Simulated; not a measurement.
# AgOs2: a trial structure relaxed, part 4 of 4

Where does AgOs2 go from the start given, 2H molybdenite type (P6_3/mmc, No. 194)?

DFT PBE, scalar-relativistic, plane waves, PAW.

## (5) Changed: mp_grid.grid [14, 14, 3], xc rpbe, hubbard.sites [{species: Ag, l: d, u_eff: 1.0}], hubbard.double_counting amf

File input.yaml:

```yaml
crystal:
  lattice:
    - [2.7667528195, 0.0, 0.0]
    - [-1.3833764097, 2.3960782277, 0.0]
    - [0.0, 0.0, 13.9344921756]
  atoms:
    - { symbol: Ag, position: [0.3333333333, 0.6666666667, 0.25] }
    - { symbol: Ag, position: [0.6666666667, 0.3333333333, 0.75] }
    - { symbol: Os, position: [0.3333333333, 0.6666666667, 0.5735765668] }
    - { symbol: Os, position: [0.6666666667, 0.3333333333, 0.0735765668] }
    - { symbol: Os, position: [0.3333333333, 0.6666666667, 0.9264234332] }
    - { symbol: Os, position: [0.6666666667, 0.3333333333, 0.4264234332] }
basis:
  ecutwfc: 420
kpoints:
  mp_grid: { grid: [14, 14, 3] }
hamiltonian:
  xc: rpbe
  hubbard: { sites: [{ species: Ag, l: d, u_eff: 1.0 }], double_counting: amf }
scf:
  occupations: { method: gaussian, width: 0.1 }
output:
  forces: true
  eigenvalues: true
  stress: true
relax:
  adjacent_minimum: "off"
  f_tol: 0.01
  max_steps: 80
  cell: { stress_tol: 0.05 }
```

On the command line:

```sh
> dft run input.yaml --threads 1 --pin off --max-ram 2560MiB --backend cpu --events-out ev --progress --plain --runs-dir out
```

Log:

```text
Warning: RAYON_NUM_THREADS=1 ignored (pool sized by the plan → 1); use --threads N
The last accepted step is kept in <dir> (removed where the run ends without a failure and the disk answers)
Ag: projections on atomic orbitals take those of the free atom [Ar 3d10] 4s2 4p6 4d10 5s1, of charge +0.00 (hamiltonian.pseudopotentials.projection_atoms); the dataset's partial waves leave at most 1.2e-5 of an orbital's norm unspanned inside its sphere
Os: projections on atomic orbitals take those of the free atom [Kr 4d10 4f14] 5s2 5p6 5d6 6s2, of charge +0.00 (hamiltonian.pseudopotentials.projection_atoms); the dataset's partial waves leave at most 7.8e-5 of an orbital's norm unspanned inside its sphere
Engine: dft, aarch64-unknown-linux-gnu
Pseudopotentials: kind: paw
Pseudopotential: Ag, paw, valence charge 19, recommended cutoff 420 eV (normal), Ag.paw
Pseudopotential: Os, paw, valence charge 16, recommended cutoff 420 eV (normal), Os.paw
Functional definition: RPBE
  parameter kappa = 0.804
  parameter beta = 0.06672455060314922
  exchange = rpbe_x(kappa = kappa, mu = beta*pi^2/3)
  correlation = pbe_c(beta = beta)
Crystal: 6 atoms, lattice volume = 92.377 Å³
Basis set: ecut = 420 eV, 1823 PW (Γ), exchange–correlation on 40×40×192 points (8 copies of the dense FFT grid, shifted against one another)
Bands: 62, of which v1, the nominal top of the filled ones, is band 51 counted from 1 (50 counted from 0)
Symmetry: 24 space group operations
Space group: P63/mmc (ITA 194), of the structure as read, at distance tolerance 4.5e-5 Å
k-points: 48 of 588
Non-local potential: Ag, projectors of the file, l = 0: 3, l = 1: 2, l = 2: 2, l = 3: 1
Non-local potential: Os, projectors of the file, l = 0: 3, l = 1: 2, l = 2: 2, l = 3: 1
PAW form: soft (Blöchl's): semilocal exchange-correlation on the pseudo side does not see the compensation charge
PAW frozen core: Ag, regenerated for the run's functional, and the local potential with it (the file was generated under x = pbe(κ = 0.804, μ = 0.2195149727645171), c = pbe(β = 0.06672455060314922))
PAW frozen core: Os, regenerated for the run's functional, and the local potential with it (the file was generated under x = pbe(κ = 0.804, μ = 0.2195149727645171), c = pbe(β = 0.06672455060314922))
PAW one-centre angular grid: Ag, 590 points (default); XC on 64 Gauss nodes
PAW one-centre angular grid: Os, 590 points (default); XC on 64 Gauss nodes
Initial density: superposition of atomic densities (chi_scale 0.1, normalization cell, long waves of neutral atoms under a Hubbard term (reshape's long-wave potential 0.20 eV rms, cloud 2.89 Å wide))
Initial wavefunctions: pseudopotential atomic-orbital guess
Functional: x = rpbe, c = pbe(β = 0.06672455060314922)
SCF iter   1: F=—  HF=-60786.558920 eV  |F-HF|=—  |Δ(HF+E_count)|=         —  Δρ=5.84e-2  dr2=3.49e0  ethr=3.10e-3  ⟨swp⟩=5.4  Hψ=9194  notcnv=0  defer=21
preconditioner: auto → Kerker (q_TF=auto, 2.774 Å⁻¹)  [metal: Δε(μ)=0.010 eV  Ē_g=7.524 eV  σ=0.100 eV  W_gap=0.06  n_scr=42 (ndim 8)  ℏωp=28.4 eV  f_vac=0.000  D(μ)=4.63/eV (n_scr^D=54)]
SCF iter   2: F=—  HF=-60785.804269 eV  |F-HF|=—  |Δ(HF+E_count)|=   7.55e-1  Δρ=2.95e-2  dr2=7.80e-1  ethr=3.10e-3  ⟨swp⟩=2.2  Hψ=4085  notcnv=0  defer=163
SCF iter   3: F=—  HF=-60785.637635 eV  |F-HF|=—  |Δ(HF+E_count)|=   1.67e-1  Δρ=5.57e-3  dr2=1.30e-2  ethr=7.65e-4  ⟨swp⟩=2.0  Hψ=4412  notcnv=0  defer=163
SCF iter   4: F=—  HF=-60785.641650 eV  |F-HF|=—  |Δ(HF+E_count)|=   4.02e-3  Δρ=1.39e-3  dr2=1.65e-3  ethr=1.27e-5  ⟨swp⟩=2.6  Hψ=5147  notcnv=0  defer=163
SCF iter   5: F=—  HF=-60785.641503 eV  |F-HF|=—  |Δ(HF+E_count)|=   1.47e-4  Δρ=5.79e-4  dr2=5.57e-4  ethr=1.62e-6  ⟨swp⟩=2.0  Hψ=4898  notcnv=0  defer=163
SCF iter   6: F=—  HF=-60785.641497 eV  |F-HF|=—  |Δ(HF+E_count)|=   6.47e-6  Δρ=1.57e-4  dr2=5.16e-5  ethr=5.46e-7  ⟨swp⟩=1.9  Hψ=3300  notcnv=0  defer=163
SCF iter   7: F=—  HF=-60785.641485 eV  |F-HF|=—  |Δ(HF+E_count)|=   1.16e-5  Δρ=3.05e-5  dr2=4.42e-6  ethr=5.06e-8  ⟨swp⟩=2.1  Hψ=4122  notcnv=0  defer=163
SCF iter   8: F=—  HF=-60785.641484 eV  |F-HF|=—  |Δ(HF+E_count)|=   6.28e-7  Δρ=1.17e-5  dr2=3.34e-7  ethr=4.33e-9  ⟨swp⟩=2.2  Hψ=3936  notcnv=0  defer=163
SCF iter   9: F=-60785.641484 eV  HF=-60785.641484 eV  |F-HF|=1.21e-9  |Δ(HF+E_count)|=   4.05e-8  Δρ=1.63e-6  dr2=3.29e-9  ethr=9.80e-11  ⟨swp⟩=9.6  Hψ=10751  notcnv=0
SCF 1 converged in 9 iterations: F = -60785.641484 eV  dr2 = 3.29e-9
relax step   1: F+E_penalty+E_count = -60785.64148440 eV  Δ(F+E_penalty+E_count) = +0.000e0 eV  max|allowed force component| = 1.560e-1 eV/Å  Δτ_max = 0.0000 Å  P = +3.435 GPa  Ω = 92.377 Å³  (9 SCF iters, dr2 threshold 1.00e-7 eV, accepted)
Crystal: 6 atoms, lattice volume = 97.431 Å³
Basis set: ecut = 420 eV, 1919 PW (Γ), exchange–correlation on 40×40×192 points (8 copies of the dense FFT grid, shifted against one another)
Initial density: handed on by an earlier stage of this run
Initial wavefunctions: those handed on with the density
iter 1 solved again at ethr=9.16e-5 eV; its pass at ethr=3.10e-3 eV (dr2=9.34e-2 eV) is discarded
SCF iter   1: F=—  HF=-60785.610787 eV  |F-HF|=—  |Δ(HF+E_count)|=         —  Δρ=6.96e-3  dr2=9.34e-2  ethr=9.16e-5  ⟨swp⟩=1.1  Hψ=12392  notcnv=0
preconditioner: auto → Kerker (q_TF=auto, 2.749 Å⁻¹)  [metal: Δε(μ)=0.011 eV  Ē_g=7.032 eV  σ=0.100 eV  W_gap=0.06  n_scr=42 (ndim 8)  ℏωp=27.6 eV  f_vac=0.000  D(μ)=5.46/eV (n_scr^D=68)]
SCF iter   2: F=—  HF=-60785.596855 eV  |F-HF|=—  |Δ(HF+E_count)|=   1.39e-2  Δρ=2.59e-3  dr2=1.47e-2  ethr=9.15e-5  ⟨swp⟩=2.0  Hψ=3437  notcnv=0
SCF iter   3: F=—  HF=-60785.594632 eV  |F-HF|=—  |Δ(HF+E_count)|=   2.22e-3  Δρ=1.26e-3  dr2=3.54e-3  ethr=1.44e-5  ⟨swp⟩=1.1  Hψ=2980  notcnv=0
SCF iter   4: F=—  HF=-60785.594010 eV  |F-HF|=—  |Δ(HF+E_count)|=   6.22e-4  Δρ=2.76e-4  dr2=1.08e-4  ethr=3.47e-6  ⟨swp⟩=2.5  Hψ=4709  notcnv=0
SCF iter   5: F=—  HF=-60785.593990 eV  |F-HF|=—  |Δ(HF+E_count)|=   2.07e-5  Δρ=9.85e-5  dr2=1.87e-5  ethr=1.06e-7  ⟨swp⟩=2.0  Hψ=4327  notcnv=0
SCF iter   6: F=-60785.593987 eV  HF=-60785.593988 eV  |F-HF|=1.02e-7  |Δ(HF+E_count)|=   1.99e-6  Δρ=1.69e-5  dr2=3.16e-7  ethr=5.88e-10  ⟨swp⟩=5.0  Hψ=11938  notcnv=0
SCF 2 converged in 6 iterations: F = -60785.593987 eV  dr2 = 3.16e-7
relax step   2: F+E_penalty+E_count = -60785.59398743 eV  Δ(F+E_penalty+E_count) = +4.750e-2 eV  max|allowed force component| = 1.333e-1 eV/Å  Δτ_max = 0.0358 Å  P = -5.932 GPa  Ω = 97.431 Å³  energy of the carried Pulay correction = -2.709e-3 eV  (6 SCF iters, dr2 threshold 6.00e-7 eV, rejected (line search))
Crystal: 6 atoms, lattice volume = 94.341 Å³
Basis set: ecut = 420 eV, 1847 PW (Γ), exchange–correlation on 40×40×192 points (8 copies of the dense FFT grid, shifted against one another)
iter 1 solved again at ethr=2.63e-5 eV; its pass at ethr=3.10e-3 eV (dr2=2.68e-2 eV) is discarded
SCF iter   1: F=—  HF=-60785.667764 eV  |F-HF|=—  |Δ(HF+E_count)|=         —  Δρ=3.91e-3  dr2=2.62e-2  ethr=2.63e-5  ⟨swp⟩=1.2  Hψ=12453  notcnv=0
preconditioner: auto → Kerker (q_TF=auto, 2.764 Å⁻¹)  [metal: Δε(μ)=0.049 eV  Ē_g=7.181 eV  σ=0.100 eV  W_gap=0.26  n_scr=42 (ndim 8)  ℏωp=28.1 eV  f_vac=0.000  D(μ)=4.89/eV (n_scr^D=54)]
SCF iter   2: F=—  HF=-60785.663714 eV  |F-HF|=—  |Δ(HF+E_count)|=   4.05e-3  Δρ=1.43e-3  dr2=3.52e-3  ethr=2.56e-5  ⟨swp⟩=2.0  Hψ=3481  notcnv=0
SCF iter   3: F=—  HF=-60785.663159 eV  |F-HF|=—  |Δ(HF+E_count)|=   5.54e-4  Δρ=7.05e-4  dr2=8.86e-4  ethr=3.45e-6  ⟨swp⟩=1.1  Hψ=2981  notcnv=0
SCF iter   4: F=—  HF=-60785.663007 eV  |F-HF|=—  |Δ(HF+E_count)|=   1.53e-4  Δρ=1.44e-4  dr2=2.75e-5  ethr=8.69e-7  ⟨swp⟩=2.6  Hψ=4984  notcnv=0
SCF iter   5: F=—  HF=-60785.662981 eV  |F-HF|=—  |Δ(HF+E_count)|=   2.57e-5  Δρ=5.09e-5  dr2=4.68e-6  ethr=2.70e-8  ⟨swp⟩=2.0  Hψ=4325  notcnv=0
SCF iter   6: F=—  HF=-60785.663001 eV  |F-HF|=—  |Δ(HF+E_count)|=   1.94e-5  Δρ=8.40e-6  dr2=9.63e-8  ethr=4.59e-9  ⟨swp⟩=2.0  Hψ=3815  notcnv=0
SCF iter   7: F=—  HF=-60785.663001 eV  |F-HF|=—  |Δ(HF+E_count)|=   1.62e-9  Δρ=1.83e-6  dr2=3.37e-9  ethr=9.44e-11  ⟨swp⟩=2.0  Hψ=4870  notcnv=0
SCF iter   8: F=—  HF=-60785.663001 eV  |F-HF|=—  |Δ(HF+E_count)|=  7.28e-11  Δρ=5.09e-7  dr2=4.83e-10  ethr=3.31e-12  ⟨swp⟩=2.0  Hψ=4278  notcnv=0
SCF iter   9: F=-60785.663001 eV  HF=-60785.663001 eV  |F-HF|=2.18e-11  |Δ(HF+E_count)|=  7.28e-12  Δρ=1.39e-7  dr2=2.77e-11  ethr=1.00e-12  ⟨swp⟩=3.0  Hψ=9937  notcnv=0
SCF 3 converged in 9 iterations: F = -60785.663001 eV  dr2 = 2.77e-11
relax step   3: F+E_penalty+E_count = -60785.66300053 eV  Δ(F+E_penalty+E_count) = -2.152e-2 eV  max|allowed force component| = 6.129e-3 eV/Å  Δτ_max = 0.0159 Å  P = -0.422 GPa  Ω = 94.341 Å³  energy of the carried Pulay correction = -1.070e-3 eV  (9 SCF iters, accepted)
Crystal: 6 atoms, lattice volume = 94.143 Å³
iter 1 solved again at ethr=1.60e-7 eV; its pass at ethr=3.10e-3 eV (dr2=1.63e-4 eV) is discarded
SCF iter   1: F=—  HF=-60785.663442 eV  |F-HF|=—  |Δ(HF+E_count)|=         —  Δρ=2.96e-4  dr2=1.69e-4  ethr=1.60e-7  ⟨swp⟩=2.1  Hψ=11485  notcnv=0
preconditioner: auto → Kerker (q_TF=auto, 2.765 Å⁻¹)  [metal: Δε(μ)=0.034 eV  Ē_g=7.222 eV  σ=0.100 eV  W_gap=0.19  n_scr=42 (ndim 8)  ℏωp=28.1 eV  f_vac=0.000  D(μ)=4.79/eV (n_scr^D=54)]
SCF iter   2: F=—  HF=-60785.663418 eV  |F-HF|=—  |Δ(HF+E_count)|=   2.40e-5  Δρ=1.06e-4  dr2=2.45e-5  ethr=1.60e-7  ⟨swp⟩=2.0  Hψ=3489  notcnv=0
SCF iter   3: F=—  HF=-60785.663414 eV  |F-HF|=—  |Δ(HF+E_count)|=   3.79e-6  Δρ=5.18e-5  dr2=7.05e-6  ethr=2.40e-8  ⟨swp⟩=1.1  Hψ=2979  notcnv=0
SCF iter   4: F=-60785.663413 eV  HF=-60785.663413 eV  |F-HF|=2.12e-7  |Δ(HF+E_count)|=   1.17e-6  Δρ=1.84e-5  dr2=3.26e-7  ethr=4.81e-10  ⟨swp⟩=3.2  Hψ=10261  notcnv=0
SCF 4 converged in 4 iterations: F = -60785.663413 eV  dr2 = 3.26e-7
relax step   4: F+E_penalty+E_count = -60785.66341270 eV  Δ(F+E_penalty+E_count) = -4.122e-4 eV  max|allowed force component| = 2.682e-3 eV/Å  Δτ_max = 0.0014 Å  P = -0.039 GPa  Ω = 94.143 Å³  energy of the carried Pulay correction = -9.634e-4 eV  (4 SCF iters, dr2 threshold 4.91e-7 eV, accepted)
Crystal: 6 atoms, lattice volume = 94.126 Å³
iter 1 solved again at ethr=1.59e-9 eV; its pass at ethr=3.10e-3 eV (dr2=1.62e-6 eV) is discarded
SCF iter   1: F=—  HF=-60785.663424 eV  |F-HF|=—  |Δ(HF+E_count)|=         —  Δρ=1.78e-5  dr2=1.58e-6  ethr=1.59e-9  ⟨swp⟩=2.0  Hψ=11465  notcnv=0
preconditioner: auto → Kerker (q_TF=auto, 2.765 Å⁻¹)  [metal: Δε(μ)=0.033 eV  Ē_g=7.226 eV  σ=0.100 eV  W_gap=0.18  n_scr=42 (ndim 8)  ℏωp=28.1 eV  f_vac=0.000  D(μ)=4.78/eV (n_scr^D=54)]
SCF iter   2: F=—  HF=-60785.663424 eV  |F-HF|=—  |Δ(HF+E_count)|=   1.27e-7  Δρ=1.25e-5  dr2=7.09e-7  ethr=1.55e-9  ⟨swp⟩=1.0  Hψ=2976  notcnv=0
SCF iter   3: F=—  HF=-60785.663424 eV  |F-HF|=—  |Δ(HF+E_count)|=   1.11e-7  Δρ=5.52e-6  dr2=9.69e-8  ethr=6.95e-10  ⟨swp⟩=1.6  Hψ=3571  notcnv=0
SCF iter   4: F=-60785.663424 eV  HF=-60785.663424 eV  |F-HF|=7.35e-10  |Δ(HF+E_count)|=   1.73e-8  Δρ=1.46e-6  dr2=2.03e-9  ethr=7.76e-12  ⟨swp⟩=3.0  Hψ=10450  notcnv=0
SCF 5 converged in 4 iterations: F = -60785.663424 eV  dr2 = 2.03e-9
relax step   5: F+E_penalty+E_count = -60785.66342412 eV  Δ(F+E_penalty+E_count) = -1.141e-5 eV  max|allowed force component| = 3.088e-4 eV/Å  Δτ_max = 0.0000 Å  P = +0.001 GPa  Ω = 94.126 Å³  energy of the carried Pulay correction = -9.544e-4 eV  (4 SCF iters, dr2 threshold 7.91e-9 eV, accepted)
Initial wavefunctions: pseudopotential atomic-orbital guess (no wavefunctions were taken with the density)
iter 1 solved again at ethr=1.90e-7 eV; its pass at ethr=3.10e-3 eV (dr2=1.94e-4 eV) is discarded
SCF iter   1: F=—  HF=-60785.664221 eV  |F-HF|=—  |Δ(HF+E_count)|=         —  Δρ=2.04e-4  dr2=1.33e-6  ethr=1.90e-7  ⟨swp⟩=3.0  Hψ=16594  notcnv=0
SCF iter   2: F=—  HF=-60785.664283 eV  |F-HF|=—  |Δ(HF+E_count)|=   6.20e-5  Δρ=1.04e-4  dr2=3.53e-7  ethr=1.30e-9  ⟨swp⟩=2.4  Hψ=4306  notcnv=0
SCF iter   3: F=—  HF=-60785.664310 eV  |F-HF|=—  |Δ(HF+E_count)|=   2.73e-5  Δρ=7.51e-6  dr2=1.11e-8  ethr=3.46e-10  ⟨swp⟩=2.1  Hψ=5425  notcnv=0
SCF iter   4: F=—  HF=-60785.664310 eV  |F-HF|=—  |Δ(HF+E_count)|=   9.10e-8  Δρ=8.82e-7  dr2=1.82e-10  ethr=1.09e-11  ⟨swp⟩=2.0  Hψ=5081  notcnv=0
SCF iter   5: F=-60785.664310 eV  HF=-60785.664310 eV  |F-HF|=4.37e-11  |Δ(HF+E_count)|=  6.48e-10  Δρ=1.57e-7  dr2=1.64e-11  ethr=1.00e-12  ⟨swp⟩=4.4  Hψ=9657  notcnv=0
SCF 6 converged in 5 iterations: F = -60785.664310 eV  dr2 = 1.64e-11
relax step   6: F+E_penalty+E_count = -60785.66431020 eV  Δ(F+E_penalty+E_count) = -8.861e-4 eV  max|allowed force component| = 1.968e-4 eV/Å  Δτ_max = 0.0000 Å  P = -0.011 GPa  Ω = 94.126 Å³  stress off target by 1.30e-2 GPa  SCF on the basis re-selected at this cell (its energy is not comparable with the rows above)  (5 SCF iters)
basis re-selected at this cell: Δ(F+E_penalty+E_count) = -8.861e-4 eV, ΔP = -0.012 GPa vs the last step (what re-selecting the basis moved, of the pressure what is left beyond the Pulay correction that the steps carried, after the strain that the cell walked since its last selection, with what the two solves' SCF thresholds leave and, on support functions, any second-order correction that the steps lacked; it is no measure of the basis error at this ecutwfc). This SCF's stress stands 1.30e-2 GPa from its target on what of the cell is left free (relax.cell.stress_tol is 5.00e-2 GPa) and its largest allowed force component is 1.97e-4 eV/Å (relax.f_tol is 1.00e-2 eV/Å): within both
SCF converged after 5 iterations
Free energy (F): -60785.664310 eV
Harris-Foulkes:  -60785.664310 eV  (|F-HF|=4.37e-11)
Internal energy: -60785.640391 eV  (E = F + TS)
E sigma→0 (E₀):  -60785.652351 eV
Entropy (-TS):   -0.023919 eV (-3.986 meV/atom)
Fermi energy:    21.679598 eV
--- Per-component energies (eV) ---
  E_band       = -834.548408
  E_kinetic    = 3297.616277
  E_local      = -7931.484019  (includes V_loc(G=0)·N_el)
  E_nonlocal   = 144.093211
  E_hartree    = 3455.085939
  E_xc         = -1436.006140
  E_vxc        = -1602.771139  (∫ρ·V_xc dr)
  E_hubbard    = -0.000350  (on-site DFT+U / exact-exchange correction)
  E_vhub       = -0.000700  (the Hubbard potential's part of the band-sum identity)
  E_paw        = -43916.086760  (= ΣΔE_a)
  E_vpaw       = -1652.174511  (= ΣTr[D̂ρ^β])
  E_aug_tail   = 0.000385  (compensation charges beyond the density's cutoff)
  E_ewald      = -14398.542634
  E_core_change = -0.316300  (= ΣΔE_core)
  E_smearing   = -0.023919  (= −TS)
  E_closure    = 0.000000  (closes the sum)
  Σ components = -60785.664310   (vs F -60785.664310, Δ=0.00e0)
DFT+U double counting: amf (around mean field; hamiltonian.hubbard.double_counting)
--- Forces (eV/Å), atoms counted from 1 ---
  atom   1  Ag     0.00000000    -0.00000000    -0.00000000
  atom   2  Ag    -0.00000000     0.00000000     0.00000000
  atom   3  Os     0.00000000     0.00000000     0.00019676
  atom   4  Os    -0.00000000     0.00000000     0.00019676
  atom   5  Os     0.00000000    -0.00000000    -0.00019676
  atom   6  Os    -0.00000000     0.00000000    -0.00019676
  max |Σ_I F_I| component: 1.85e-17 eV/Å
--- Stress (GPa, compression-positive) ---
       -0.010558       0.000000      -0.000000
        0.000000      -0.010558      -0.000000
       -0.000000      -0.000000      -0.013009
  P = ⅓ Tr σ = -0.0114 GPa (-0.114 kbar)
--- Band table (eV; the first three rows and the last of 48) ---
  k-point 0: bands = ["-70.4872", "-70.4872", "-64.8377", "-64.8377", "-64.7531", "-64.7531", "-33.9564", "-33.9563", "-33.8578", "-33.8578", "-33.8578", "-33.8578", "-24.6397", "-24.6385", "-23.9611", "-23.9611", "-23.9611", "-23.9611", "-23.9141", "-23.9127", "-23.8254", "-23.8254", "-23.8254", "-23.8254", "11.9220", "12.3083", "13.7502", "14.2556", "14.7751", "14.9369", "16.5543", "16.8301", "16.8301", "16.8420", "16.8420", "17.1477", "17.8993", "17.8993", "17.9908", "17.9908", "18.4312", "18.7656", "18.7656", "18.7933", "18.9433", "18.9433", "18.9982", "18.9982", "19.0078", "19.0078", "19.7260", "21.2133", "21.4270", "21.4270", "21.5177", "21.5177", "23.1537", "23.1537", "23.1759", "23.1759", "26.5860", "29.3582"]
  k-point 1: bands = ["-70.4872", "-70.4872", "-64.8377", "-64.8377", "-64.7531", "-64.7531", "-33.9564", "-33.9563", "-33.8578", "-33.8578", "-33.8578", "-33.8578", "-24.6394", "-24.6388", "-23.9611", "-23.9611", "-23.9611", "-23.9611", "-23.9137", "-23.9131", "-23.8254", "-23.8254", "-23.8254", "-23.8254", "11.9997", "12.1874", "13.9130", "14.1613", "14.8089", "14.8902", "16.6353", "16.8330", "16.8330", "16.8390", "16.8390", "16.9021", "17.9197", "17.9197", "17.9651", "17.9651", "18.6262", "18.7662", "18.8097", "18.8097", "18.8963", "18.8963", "19.0032", "19.0032", "19.0099", "19.0099", "20.0387", "20.7838", "21.4502", "21.4502", "21.4955", "21.4955", "23.1593", "23.1593", "23.1704", "23.1704", "27.1967", "28.5008"]
  k-point 2: bands = ["-70.4862", "-70.4862", "-64.8345", "-64.8345", "-64.7517", "-64.7517", "-33.9552", "-33.9551", "-33.8676", "-33.8676", "-33.8603", "-33.8603", "-24.6311", "-24.6300", "-24.0182", "-24.0178", "-23.9713", "-23.9713", "-23.8925", "-23.8916", "-23.8545", "-23.8544", "-23.8305", "-23.8305", "12.1132", "12.4982", "13.9248", "14.4481", "14.9102", "15.0769", "16.5641", "16.7767", "16.7824", "16.9165", "16.9286", "17.1306", "17.5438", "17.7341", "17.8999", "17.9727", "18.4540", "18.5375", "18.6642", "18.9133", "18.9208", "19.0169", "19.1255", "19.1533", "19.1587", "19.2393", "19.5748", "20.7537", "21.3057", "21.3758", "21.4798", "21.5412", "23.1903", "23.2037", "23.3184", "23.8350", "26.6621", "29.6068"]
  k-point 47: bands = ["-70.4644", "-70.4644", "-64.7466", "-64.7466", "-64.7397", "-64.7397", "-34.0092", "-34.0092", "-33.9799", "-33.9799", "-33.9289", "-33.9289", "-24.5329", "-24.5328", "-24.5164", "-24.5164", "-24.4311", "-24.4311", "-24.1906", "-24.1906", "-24.0244", "-24.0244", "-23.9953", "-23.9952", "15.7580", "15.8412", "15.9585", "16.0258", "16.2584", "16.2811", "16.5085", "16.6001", "16.6533", "16.6653", "16.7880", "16.8824", "17.2757", "17.3036", "17.3568", "17.3584", "18.4608", "18.4772", "18.7329", "18.9181", "19.5025", "19.6560", "19.7764", "19.8112", "21.7515", "21.9947", "22.3339", "22.3785", "22.7550", "22.8680", "25.9816", "25.9914", "26.6896", "26.8255", "27.6429", "27.8747", "28.0183", "28.2914"]
Occupation matrices written to <dir>
--- Relaxed structure (5 steps of the walk, 4 accepted, 1 SCFs on fresh bases) ---
  F+E_penalty+E_count = -60785.66431020 eV   max|allowed force component| = 1.968e-4 eV/Å   (the final SCF, on the basis selected at the relaxed cell)
  cell:  # Å, volume = 94.1264 Å³
    - [2.7767730333065375, -2.8972092057023318e-11, 1.5722865400569724e-33]
    - [-1.3883865166281781, 2.4047559874015207, -1.6028083116578812e-33]
    - [7.915582291485857e-33, -4.749349374891514e-33, 14.096129003472843]
  atoms:
    - { symbol: Ag, position: [0.3333333333333333, 0.6666666666666666, 0.25000000000000006] }
    - { symbol: Ag, position: [0.6666666666666667, 0.3333333333333333, 0.7500000000000001] }
    - { symbol: Os, position: [0.3333333333333333, 0.6666666666666666, 0.572536094259294] }
    - { symbol: Os, position: [0.6666666666666667, 0.3333333333333333, 0.07253609425929389] }
    - { symbol: Os, position: [0.3333333333333333, 0.6666666666666666, 0.9274639057407063] }
    - { symbol: Os, position: [0.6666666666666667, 0.3333333333333333, 0.4274639057407062] }
```

It took 95 s on 1 thread of Arm Neoverse V2, shared host; peak memory 0.63 GiB.

```
    run     ending   energy change  pressure (GPa)  gap (eV)  force (eV/Å)  cycles     time
 step 4  converged               -             0.0      0.00          0.00       -  2.4 min
variant  converged  not comparable             0.0      0.00          0.00       -     95 s
```

A change of functional puts the total energy on another scale; the final volume goes from 92.51 to 94.13 Å³. The k-point mesh and Hubbard U changed too. Cost: 95 s against 2.4 min.

## (6) Results

What follows sums up all 4 parts. Changes of volume or cell count from the first structure of part 1.

Formation energies count from the elements, computed with the same settings in runs not shown here.

| quantity | value |
| --- | --- |
| cell | a = 2.768 Å, b = 2.768 Å, c = 13.943 Å, α = 90.00°, β = 90.00°, γ = 120.00° |
| space group | P6_3/mmc (No. 194) |
| volume | 15.42 Å³/atom |
| gap on the mesh | none (metal) |
| formation energy from the elements | +0.371 eV/atom |

In words: The space group stayed P6_3/mmc, and from the first guess the volume went from 14.46 to 15.42 Å³/atom. The formation energy of +0.37 eV/atom is positive, so the elements lie lower than this structure; another structure of the compound can lie lower. The runs treat Os without spin-orbit coupling. Where forces pass 15 eV/Å atoms stand far too close, the PAW spheres overlap strongly and those numbers are rough.
